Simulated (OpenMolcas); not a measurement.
# Pt⁶⁺ among point charges: CASSCF and CASPT2 levels and susceptibility

How does a field of 6 point charges split the states of Pt⁶⁺, and what χT follows?

Program: OpenMolcas 26.06. Level of theory: state-averaged CASSCF and CASPT2, spin-orbit coupling by RASSI with atomic mean-field integrals. These are calculated values, not measurements, unless marked.

**1. The atom as given**

* Species: Pt⁶⁺ (platinum, Z = 78, 72 electrons)
* Basis: ANO-RCC-VDZP [7s6p4d2f], 59 functions
* Scalar Hamiltonian: DKH2, point nucleus
* Inactive shells: 1s 2s 2p 3s 3p 3d 4s 4p 4d 4f 5s 5p
* Active space: 4 electrons in 5 orbitals (5d)
* Some configurations of this space: 5d⁴
* Orbitals: optimised for each spin and parity, averaged over all roots

Outer shells as boxes (Hund's rule):

5d4
```
5d [↑ ][↑ ][↑ ][↑ ][  ]
```

The ion sits among 6 point charges of -1.7 e arranged as a trigonal prism (D3h), 2.01 Å from the ion, with a polar angle of 49.6° against the regular 49.1°.

The work runs as a chain of OpenMolcas steps in one folder; each step below is one input file. Labels, J, g values, rates, χT and fits are worked out afterwards by a script from the matrices that RASSI stores.

**2. One- and two-electron integrals**

The input, a.inp:

```
&GATEWAY
Coord
1

Pt 0.0 0.0 0.0
Basis=ANO-RCC-VDZP
Group=NoSym
NoMove
AngMom=0.0 0.0 0.0
AMFI
XField
6 Angstrom 0
1.530487 0.000000 1.302961 -1.700000
-0.765244 1.325441 1.302961 -1.700000
-0.765244 -1.325441 1.302961 -1.700000
1.530487 0.000000 -1.302961 -1.700000
-0.765244 1.325441 -1.302961 -1.700000
-0.765244 -1.325441 -1.302961 -1.700000
&SEWARD
```

The run is started by

```sh
$ OMP_NUM_THREADS=1 MOLCAS_MEM=1689 MOLCAS_PROJECT=a pymolcas a.inp > a.log
```

The log of the run:

```text
Basis set label: PT.ANO-RCC...7S6P4D2F.

      Electronic valence basis set:
      ------------------
      Associated Effective Charge  78.000000 au
      Associated Actual Charge     78.000000 au
      Nuclear Model: Point charge

      Shell  nPrim  nBasis  Cartesian Spherical Contaminant
         s      24       7        X
         p      21       6        X
         d      15       4                 X
         f      11       2                 X
                  Relativistic Douglas-Kroll-Hess integrals:
                    - DKH order of Hamiltonian: 2
                    - DKH order of Properties : 0
                  Atomic mean-field integrals
```

**3. CASSCF: quintets, 5 roots**

The input, a.inp:

```
&RASSCF
FileOrb=start.orb
Symmetry=1
Spin=5
nActEl=4 0 0
Inactive=34
Ras2=5
CIRoot=5 5 1
SDav=5
CIMx=300
Iter=120 100
PrWF=0.3
OrbListing=Nothing
MaxOrb=0
>>> COPY $Project.JobIph JOB001
```

start.orb holds the contracted functions of the basis, ordered by shell, or the orbitals of the step before.

The log of the run, shortened:

```text
[...]
      Number of active orbitals                  5
[...]
      Spin quantum number                      2.0
[...]
      Active orbitals                            5
[...]
      Number of CSFs                             5
      Number of root(s) required                 5
[...]
      Convergence after  7 iterations
[...]
      Natural orbitals and occupation numbers for root  1
      sym 1:   1.000000   1.000000   1.000000  -0.000000   1.000000
      Natural orbitals and occupation numbers for root  2
      sym 1:   1.000000   0.000000   1.000000   1.000000   1.000000
      Natural orbitals and occupation numbers for root  3
      sym 1:   1.000000   1.000000  -0.000000   1.000000   1.000000
::    RASSCF root number  1 Total energy: -18403.63435622
::    RASSCF root number  2 Total energy: -18403.63435618
::    RASSCF root number  3 Total energy: -18403.62342311
::    RASSCF root number  4 Total energy: -18403.60540013
::    RASSCF root number  5 Total energy: -18403.60540013
```

**4. Reference wave functions, triplets, 45 roots**

The input, a.inp:

```
&RASSCF
FileOrb=start.orb
Symmetry=1
Spin=3
nActEl=4 0 0
Inactive=34
Ras2=5
CIRoot=45 45 1
SDav=45
CIMx=300
Iter=120 100
PrWF=0.3
OrbListing=Nothing
MaxOrb=0
>>> COPY $Project.JobIph JOB002
```

The log of the run, shortened:

```text
[...]
      Number of active orbitals                  5
[...]
      Spin quantum number                      1.0
[...]
      Active orbitals                            5
[...]
      Number of CSFs                            45
      Number of root(s) required                45
[...]
      Convergence after  7 iterations
[...]
      Natural orbitals and occupation numbers for root  1
      sym 1:   0.968223   0.120971   0.968223   0.120970   1.821614
      Natural orbitals and occupation numbers for root  2
      sym 1:   0.999160   0.500002   1.000840   0.499998   1.000000
      Natural orbitals and occupation numbers for root  3
      sym 1:   1.000839   0.500002   0.999160   0.499998   1.000000
::    RASSCF root number  1 Total energy: -18403.54169140
::    RASSCF root number  2 Total energy: -18403.53912453
::    RASSCF root number  3 Total energy: -18403.53912453
[...]
::    RASSCF root number 27 Total energy: -18403.49213595
::    RASSCF root number 28 Total energy: -18403.49213595
::    RASSCF root number 29 Total energy: -18403.48617008
::    RASSCF root number 30 Total energy: -18403.48617008
```

**5. Reference wave functions, singlets, 50 roots**

The input, a.inp:

```
&RASSCF
FileOrb=start.orb
Symmetry=1
Spin=1
nActEl=4 0 0
Inactive=34
Ras2=5
CIRoot=50 50 1
SDav=50
CIMx=300
Iter=120 100
PrWF=0.3
OrbListing=Nothing
MaxOrb=0
>>> COPY $Project.JobIph JOB003
```

The run is started by

```sh
$ OMP_NUM_THREADS=1 MOLCAS_MEM=1689 MOLCAS_PROJECT=a pymolcas a.inp > a.log
```

The log of the run, shortened:

```text
[...]
      Number of active orbitals                  5
[...]
      Spin quantum number                      0.0
[...]
      Active orbitals                            5
[...]
      Number of CSFs                            50
      Number of root(s) required                50
[...]
      Convergence after  6 iterations
[...]
      Natural orbitals and occupation numbers for root  1
      sym 1:   0.999672   0.087486   0.087079   0.999673   1.826090
      Natural orbitals and occupation numbers for root  2
      sym 1:   0.999674   0.087079   0.087486   0.999671   1.826090
      Natural orbitals and occupation numbers for root  3
      sym 1:   0.998944   0.500004   0.499998   1.001056   0.999998
::    RASSCF root number  1 Total energy: -18403.49924132
::    RASSCF root number  2 Total energy: -18403.49924132
::    RASSCF root number  3 Total energy: -18403.49225729
[...]
::    RASSCF root number 27 Total energy: -18403.43882509
::    RASSCF root number 28 Total energy: -18403.42072589
::    RASSCF root number 29 Total energy: -18403.42071898
::    RASSCF root number 30 Total energy: -18403.41254043
```

**6. State interaction with spin-orbit coupling**

The input, a.inp:

```
&RASSI
NrOfJobIphs=3 5 45 50
1 2 3 4 5
1 2 3 4 5 6 7 8 9 10 11 12 13 14 15 16 17 18 19 20 21 22 23 24 25 26 27
28 29 30 31 32 33 34 35 36 37 38 39 40 41 42 43 44 45
1 2 3 4 5 6 7 8 9 10 11 12 13 14 15 16 17 18 19 20 21 22 23 24 25 26 27
28 29 30 31 32 33 34 35 36 37 38 39 40 41 42 43 44 45 46 47 48 49 50
IphNames
JOB001
JOB002
JOB003
EJob
SpinOrbit
DIPRint=1.0
SOCoupling=1000.0
Subsets=2
Property=9
'ANGMOM' 1 'ANGMOM' 2 'ANGMOM' 3 'MLTPL  1' 1 'MLTPL  1' 2 'MLTPL  1' 3
'AMFI' 1 'AMFI' 2 'AMFI' 3
SOProperty=3
'ANGMOM' 1 'ANGMOM' 2 'ANGMOM' 3
```

The run is started by

```sh
$ OMP_NUM_THREADS=1 MOLCAS_MEM=1689 MOLCAS_PROJECT=a pymolcas a.inp > a.log
```

The log of the run, shortened:

```text
SPIN-FREE ENERGIES:
  (Shifted by EMIN (a.u.) =     -18403.6343562167)
 SF State       Relative EMIN(au)   Rel lowest level(eV)    D:o, cm**(-1)      L_eff
     1             0.0000000000        0.0000000000              0.0000         2.0
     2             0.0000000406        0.0000011037              0.0089         2.0
     3             0.0109331045        0.2975049293           2399.5391         2.0
     4             0.0289560872        0.7879352728           6355.1266         2.0
     5             0.0289560894        0.7879353333           6355.1271         2.0
     6             0.0926648154        2.5215380819          20337.5762         4.3
     7             0.0952316886        2.5913862605          20900.9397         5.0
     8             0.0952316886        2.5913862605          20900.9397         5.0
     9             0.0966767070        2.6307072152          21218.0846         4.4
    10             0.0966767089        2.6307072659          21218.0850         4.4
[...]
Eigenvalues of complex Hamiltonian:
   -----------------------------------
  (Shifted by EMIN (a.u.) =     -18403.6343562167)
 SO State       Relative EMIN(au)   Rel lowest level(eV)    D:o, cm**(-1)     J-value
     1            -0.0909097649        0.0000000000              0.0000         0.3
     2            -0.0607664415        0.8202416162           6615.6948         0.8
     3            -0.0607664255        0.8202420501           6615.6983         0.8
     4            -0.0498751439        1.1166089216           9006.0583         1.3
     5            -0.0325587127        1.5878130181          12806.5757         1.2
     6            -0.0325587125        1.5878130248          12806.5757         1.2
     7            -0.0323063509        1.5946801326          12861.9627         2.0
     8            -0.0323063391        1.5946804560          12861.9653         2.0
     9            -0.0194772908        1.9437766422          15677.6159         2.0
    10            -0.0166822035        2.0198348444          16291.0667         1.9
    11            -0.0166807577        2.0198741869          16291.3840         1.9
[...]
```

These steps took 20 s in all on 1 thread of Intel Xeon 6975P-C (Granite Rapids), shared host.

States without spin-orbit coupling:

```
state  degeneracy  E (cm-1)  free-ion L (%)
   5E           2         0         D (100)
  5A1           1      2400         D (100)
   5E           2      6355         D (100)
  3A2           1     20338          H (65)
   3E           2     20901         H (100)
   3E           2     21218          H (51)
   3E           2     22244          H (85)
  3A1           1     22387          H (64)
  3A2           1     22390          H (64)
   3E           2     23816          P (50)
   3E           2     24263          H (91)
   3E           2     25585          G (48)
  3A2           1     26154          F (74)
  3A1           1     26170          F (74)
   3E           2     26708          F (57)
  3A2           1     26968          P (61)
  3A2           1     28087          F (37)
  3A1           1     29588          G (94)
   1E           2     29654          I (76)
   3E           2     30094          G (52)
  3A2           1     30257          G (47)
  3A1           1     30259          G (47)
   1E           2     31187         I (100)
   3E           2     31214          G (91)
```

With spin-orbit coupling:

```json
{"E (cm-1)": "0.0", "Degeneracy": "1", "Label": "A1", "2S+1": "5", "g": ""}
{"E (cm-1)": "6616", "Degeneracy": "2", "Label": "E", "2S+1": "5", "g": "0.00 0.00 3.58"}
{"E (cm-1)": "9006", "Degeneracy": "1", "Label": "A2", "2S+1": "5", "g": ""}
{"E (cm-1)": "12807", "Degeneracy": "2", "Label": "E", "2S+1": "5", "g": "0.00 0.00 6.25"}
{"E (cm-1)": "12862", "Degeneracy": "2", "Label": "E", "2S+1": "5", "g": "0.00 0.00 3.78"}
{"E (cm-1)": "15678", "Degeneracy": "1", "Label": "A1", "2S+1": "5", "g": ""}
{"E (cm-1)": "16291", "Degeneracy": "1", "Label": "A1", "2S+1": "5", "g": ""}
{"E (cm-1)": "16291", "Degeneracy": "1", "Label": "A2", "2S+1": "5", "g": ""}
{"E (cm-1)": "18095", "Degeneracy": "1", "Label": "A2", "2S+1": "5", "g": ""}
{"E (cm-1)": "18277", "Degeneracy": "2", "Label": "E", "2S+1": "5", "g": "0.00 0.00 6.64"}
{"E (cm-1)": "18836", "Degeneracy": "2", "Label": "E", "2S+1": "5", "g": "0.00 0.00 3.09"}
{"E (cm-1)": "19859", "Degeneracy": "1", "Label": "A1", "2S+1": "5", "g": ""}
{"E (cm-1)": "20623", "Degeneracy": "2", "Label": "E", "2S+1": "5", "g": "0.00 0.00 1.15"}
{"E (cm-1)": "21861", "Degeneracy": "2", "Label": "E", "2S+1": "3", "g": "0.00 0.00 9.87"}
{"E (cm-1)": "21977", "Degeneracy": "2", "Label": "E", "2S+1": "5", "g": "0.00 0.00 4.05"}
{"E (cm-1)": "22948", "Degeneracy": "1", "Label": "A1", "2S+1": "5", "g": ""}
{"E (cm-1)": "22952", "Degeneracy": "1", "Label": "A2", "2S+1": "5", "g": ""}
{"E (cm-1)": "27927", "Degeneracy": "1", "Label": "A1", "2S+1": "3", "g": ""}
{"E (cm-1)": "29469", "Degeneracy": "1", "Label": "A2", "2S+1": "3", "g": ""}
{"E (cm-1)": "29470", "Degeneracy": "1", "Label": "A1", "2S+1": "3", "g": ""}
{"E (cm-1)": "29867", "Degeneracy": "2", "Label": "E", "2S+1": "3", "g": "0.00 0.00 4.70"}
{"E (cm-1)": "30394", "Degeneracy": "2", "Label": "E", "2S+1": "3", "g": "0.00 0.00 8.65"}
{"E (cm-1)": "30813", "Degeneracy": "2", "Label": "E", "2S+1": "3", "g": "0.00 0.00 2.22"}
{"E (cm-1)": "31436", "Degeneracy": "1", "Label": "A1", "2S+1": "3", "g": ""}
```

The table of states holds 24 of 66 computed; the rest, higher up, is left out. Labels of spin-orbit levels are those of the rotation subgroup (D3 for D3h). Principal g values are given for doublets only; a zero marks a field direction without first-order Zeeman splitting.

Powder χT (cm³ K/mol): 0.00 at 2 K, 0.00 at 5 K, 0.00 at 10 K, 0.00 at 20 K, 0.01 at 50 K, 0.01 at 100 K, 0.02 at 150 K, 0.02 at 200 K, 0.03 at 250 K, 0.04 at 300 K.

(Part 1 of 2 ends here.)
